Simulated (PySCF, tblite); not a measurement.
# C₃H₁₃GeO₂SbSi, a small molecule taken as a stand-in for a surface group (C site with back bonds C, C[SiH3], [GeH3]): infrared bands and NMR shifts

What infrared bands and NMR shifts should one expect for `C[C]([GeH3])(C[SiH3])[Sb]([OH])[OH]`?

Computed with tblite 0.8.0 and PySCF 2.14.0; each step states its level. No surroundings beyond the atoms listed, unless a continuum is named. Atoms count from 0, parts from 1.

## (1) Starting point

21 atoms, charge 0, multiplicity 1; geometry: distance geometry start.

## (2) Geometry optimisation with GFN2-xTB

The job: settings as JSON, then the geometry in Å.

```
{"job": {"kind": "relax", "xc": "GFN2-xTB", "basis": "xTB"}, "charge": 0, "multiplicity": 1}
C     -0.614265     0.750868    -0.932552
C     -1.829436     1.249656    -1.539125
C     -0.232332     1.480469     0.250953
Si    -1.442880     1.414017     1.651744
Ge     0.816210     0.931672    -2.240550
Sb    -0.842072    -1.304656    -0.513703
O      0.346157    -2.598955    -1.584609
O     -2.767688    -1.965955    -0.147450
H     -1.695650     2.241554    -1.799396
H     -2.603188     1.209119    -0.863889
H     -2.060516     0.723854    -2.396101
H      0.699135     1.130732     0.593857
H     -0.089092     2.492042    -0.008495
H     -1.291165     2.556012     2.449411
H     -1.200068     0.240529     2.392471
H     -2.751964     1.355768     1.127219
H      2.060051     1.378918    -1.509280
H      0.422183     1.926704    -3.302239
H      1.057457    -0.419908    -2.879105
H      1.238852    -2.426813    -1.897417
H     -3.543935    -1.393561    -0.232238
```

Method: GFN2-xTB geometry optimisation, gas phase.

Command:

```console
> OMP_NUM_THREADS=1 python cluster_run.py task.json out
```

The driver reads the jobs from task.json and runs them one after another.

The program printed:

```text
step      E/eV     max force
  0    -734.39238    4.597
  1    -735.08541    3.542
  2    -735.72620    1.606
  3    -735.87164    0.838
  4    -735.98049    0.640
  5    -736.08528    0.714
  6    -736.18955    0.923
  7    -736.30708    0.940
  8    -736.42629    0.886
  9    -736.52171    0.718
 10    -736.61150    0.666
 11    -736.67074    0.532
 12    -736.69610    0.412
 13    -736.71067    0.237
 14    -736.72176    0.288
 15    -736.73422    0.352
 16    -736.74868    0.273
 17    -736.76095    0.263
 18    -736.77128    0.324
 19    -736.78300    0.348
 20    -736.79935    0.373
 21    -736.82224    0.433
 22    -736.84832    0.468
 23    -736.87150    0.376
 24    -736.88724    0.605
 25    -736.81944    2.109
 26    -736.90505    0.217
 27    -736.91241    0.202
 28    -736.93902    0.584
 29    -736.94990    0.188
 30    -736.96129    0.224
 31    -736.98004    0.291
 32    -736.99358    0.347
 33    -737.01065    0.363
 34    -737.02817    0.461
 35    -737.03720    0.449
 36    -737.04872    0.342
 37    -737.05790    0.380
 38    -737.07728    0.478
 39    -737.09321    0.409
 40    -737.11119    0.528
 41    -737.12051    0.501
 42    -737.12858    0.625
 43    -737.13881    0.232
 44    -737.14744    0.164
 45    -737.16250    0.255
 46    -737.17159    0.331
 47    -737.18063    0.195
 48    -737.18672    0.150
 49    -737.18965    0.135
 50    -737.19393    0.127
 51    -737.20057    0.134
 52    -737.20462    0.120
 53    -737.20700    0.093
 54    -737.20900    0.085
 55    -737.21078    0.081
 56    -737.21252    0.078
 57    -737.21424    0.084
 58    -737.21622    0.103
 59    -737.21858    0.117
 60    -737.22125    0.110
 61    -737.22381    0.102
 62    -737.22611    0.095
 63    -737.22805    0.092
 64    -737.23017    0.110
 65    -737.23283    0.126
 66    -737.23568    0.114
 67    -737.23783    0.079
 68    -737.23935    0.090
 69    -737.24071    0.075
 70    -737.24219    0.069
 71    -737.24341    0.064
 72    -737.24482    0.094
 73    -737.24652    0.114
 74    -737.24848    0.109
 75    -737.25036    0.092
 76    -737.25201    0.093
 77    -737.25359    0.085
 78    -737.25553    0.095
 79    -737.25762    0.088
 80    -737.25926    0.117
 81    -737.26030    0.113
 82    -737.26136    0.085
 83    -737.26229    0.087
 84    -737.26350    0.090
 85    -737.26442    0.095
 86    -737.26594    0.078
 87    -737.26729    0.093
 88    -737.26857    0.080
 89    -737.26967    0.088
 90    -737.27089    0.088
 91    -737.27221    0.099
 92    -737.27334    0.106
 93    -737.27415    0.082
 94    -737.27488    0.058
 95    -737.27576    0.078
 96    -737.27663    0.095
 97    -737.27735    0.067
 98    -737.27779    0.043
 99    -737.27808    0.047
100    -737.27842    0.052
101    -737.27888    0.064
102    -737.27938    0.052
103    -737.27983    0.046
104    -737.28025    0.056
105    -737.28073    0.071
106    -737.28126    0.066
107    -737.28181    0.051
108    -737.28228    0.071
109    -737.28272    0.068
110    -737.28309    0.077
111    -737.28347    0.060
112    -737.28379    0.043
113    -737.28400    0.039
114    -737.28418    0.034
115    -737.28436    0.030
116    -737.28453    0.033
117    -737.28472    0.033
118    -737.28490    0.048
119    -737.28510    0.051
120    -737.28531    0.039
121    -737.28551    0.030
122    -737.28568    0.025
123    -737.28581    0.026
124    -737.28591    0.030
125    -737.28604    0.028
126    -737.28618    0.029
127    -737.28633    0.023
128    -737.28647    0.023
129    -737.28661    0.026
130    -737.28675    0.030
131    -737.28690    0.033
132    -737.28708    0.040
133    -737.28729    0.040
134    -737.28753    0.035
135    -737.28778    0.045
136    -737.28799    0.038
137    -737.28816    0.035
138    -737.28831    0.035
139    -737.28844    0.026
140    -737.28855    0.022
141    -737.28865    0.020
142    -737.28873    0.022
143    -737.28880    0.019
144    -737.28886    0.016
145    -737.28892    0.015
146    -737.28896    0.016
147    -737.28901    0.017
148    -737.28905    0.014
149    -737.28909    0.013
150    -737.28913    0.013
151    -737.28918    0.018
152    -737.28923    0.022
153    -737.28930    0.028
154    -737.28939    0.029
155    -737.28947    0.024
156    -737.28955    0.017
157    -737.28960    0.021
158    -737.28964    0.017
159    -737.28967    0.017
160    -737.28972    0.015
161    -737.28976    0.018
162    -737.28980    0.016
163    -737.28983    0.011
164    -737.28986    0.010
165    -737.28989    0.014
166    -737.28992    0.016
167    -737.28996    0.016
168    -737.29001    0.016
169    -737.29005    0.017
170    -737.29010    0.016
171    -737.29016    0.022
172    -737.29023    0.022
173    -737.29029    0.018
174    -737.29033    0.017
175    -737.29037    0.017
176    -737.29041    0.017
177    -737.29047    0.019
178    -737.29056    0.024
179    -737.29066    0.027
180    -737.29076    0.022
181    -737.29085    0.023
182    -737.29096    0.025
183    -737.29110    0.034
184    -737.29129    0.043
185    -737.29155    0.051
186    -737.29189    0.055
187    -737.29227    0.060
188    -737.29236    0.081
189    -737.29281    0.054
190    -737.29303    0.032
191    -737.29334    0.034
192    -737.29360    0.042
193    -737.29403    0.042
194    -737.29442    0.034
195    -737.29466    0.028
196    -737.29468    0.047
197    -737.29489    0.027
198    -737.29501    0.025
199    -737.29530    0.025
200    -737.29538    0.025
201    -737.29538    0.025
202    -737.29704    0.034
203    -737.29716    0.009
204    -737.29724    0.020
205    -737.29727    0.006
```

It took 21 s on 1 thread of Arm Neoverse N1, shared host.

Step by step:

```
step  energy from step 0 (eV)  largest force (eV/Å)
   0                   0.0000                4.5967
   8                  -2.0339                0.8854
  16                  -2.3563                0.2737
  24                  -2.4949                0.6049
  32                  -2.6012                0.3462
  40                  -2.7188                0.5283
  48                  -2.7943                0.1499
  56                  -2.8201                0.0778
  64                  -2.8378                0.1094
  72                  -2.8524                0.0941
  80                  -2.8669                0.1170
  88                  -2.8762                0.0801
  96                  -2.8842                0.0945
 104                  -2.8879                0.0557
 112                  -2.8914                0.0427
 120                  -2.8929                0.0397
 128                  -2.8941                0.0225
 136                  -2.8956                0.0385
 144                  -2.8965                0.0162
 152                  -2.8968                0.0218
 160                  -2.8973                0.0149
 168                  -2.8976                0.0162
 176                  -2.8980                0.0177
 184                  -2.8989                0.0435
 192                  -2.9012                0.0422
 200                  -2.9030                0.0242
 205                  -2.9049                0.0052
```

Close pairs (by a distance rule), those that changed most:

```
   bond  before (Å)  after (Å)  change (Å)
 Sb5–O7       2.069      1.953      -0.115
  C0–C2       1.442      1.522      +0.081
 Sb5–O6       2.058      1.985      -0.073
 C0–Sb5       2.110      2.181      +0.071
  C0–C1       1.447      1.514      +0.067
  C1–H9       1.028      1.092      +0.064
Si3–H13       1.401      1.465      +0.064
Si3–H14       1.409      1.469      +0.060
```

## (3) Infrared spectrum: GFN2-xTB

The job: settings as JSON, then the geometry in Å.

```
{"job": {"kind": "ir", "xc": "GFN2-xTB", "basis": "xTB"}, "charge": 0, "multiplicity": 1}
C      0.187287     0.147746    -0.181559
C     -1.168424     0.335769    -0.828383
C      0.445663     1.184315     0.903031
Si    -0.783812     1.184050     2.355326
Ge     1.619706     0.272415    -1.566045
Sb     0.444226    -1.850917     0.653979
O      0.954126    -2.354599    -1.197139
O     -1.372012    -2.537432     0.441788
H     -1.244579     1.346815    -1.237603
H     -1.981902     0.197679    -0.112864
H     -1.299379    -0.365442    -1.654274
H      1.456100     1.036627     1.302027
H      0.449627     2.179230     0.439451
H     -0.185634     1.951659     3.450474
H     -1.028777    -0.194471     2.798263
H     -2.045890     1.819232     1.967042
H      2.937254    -0.243031    -1.077695
H      1.836408     1.753064    -1.804870
H      1.313263    -0.311809    -2.902834
H      1.198413    -3.268462    -1.338019
H     -1.731664    -2.282438    -0.410098
```

Level: GFN2-xTB harmonic vibrations, gas phase.

The program printed:

```text
mode    cm-1     km/mol
  1      43.6      0.98
  2      68.6      0.18
  3      90.6      0.18
  4     119.0      1.36
  5     128.8      3.55
  6     152.4      1.39
  7     166.7      5.50
  8     196.6     14.11
  9     199.5      4.17
 10     227.0     14.71
 11     236.8     35.44
 12     238.2     40.45
 13     263.1      0.53
 14     278.2      2.38
 15     305.5      5.72
 16     340.8    133.02
 17     430.4      4.94
 18     451.4     86.01
 19     477.1    114.61
 20     501.7     73.08
 21     515.6     12.34
 22     517.8     89.42
 23     576.6    147.14
 24     652.4     31.05
 25     747.6      4.49
 26     769.9    679.65
 27     781.5     76.07
 28     786.7    124.94
 29     802.2    270.16
 30     804.8    126.18
 31     832.7    193.64
 32     837.4     27.80
 33     849.9    134.19
 34     885.8    130.48
 35     945.1      1.98
 36    1043.5     14.23
 37    1076.5      3.72
 38    1162.9      3.73
 39    1209.1      4.59
 40    1263.2     17.04
 41    1404.1      4.86
 42    1470.2      1.17
 43    1492.5      1.35
 44    1493.2      2.69
 45    1889.7    353.31
 46    2015.5    371.65
 47    2081.7    428.40
 48    2210.4    290.11
 49    2249.9    323.85
 50    2254.4    322.08
 51    2889.4     61.14
 52    2914.2     37.95
 53    2950.6     51.32
 54    2967.6     45.87
 55    2981.5     19.35
 56    3593.1     19.19
 57    3642.6     12.29
```

Wall time 2.2 s (1 thread of Arm Neoverse N1, shared host).

The strongest bands and the atoms that carry them:

```
cm⁻¹  km/mol                         atoms
 770   679.6  H16 32 %, H18 29 %, H17 22 %
1890   353.3                      H17 84 %
2016   371.6  H16 67 %, H18 17 %, H17 14 %
2082   428.4            H18 76 %, H16 22 %
2250   323.9                      H15 95 %
2254   322.1                      H13 95 %
```

[end of part 1 of 2]
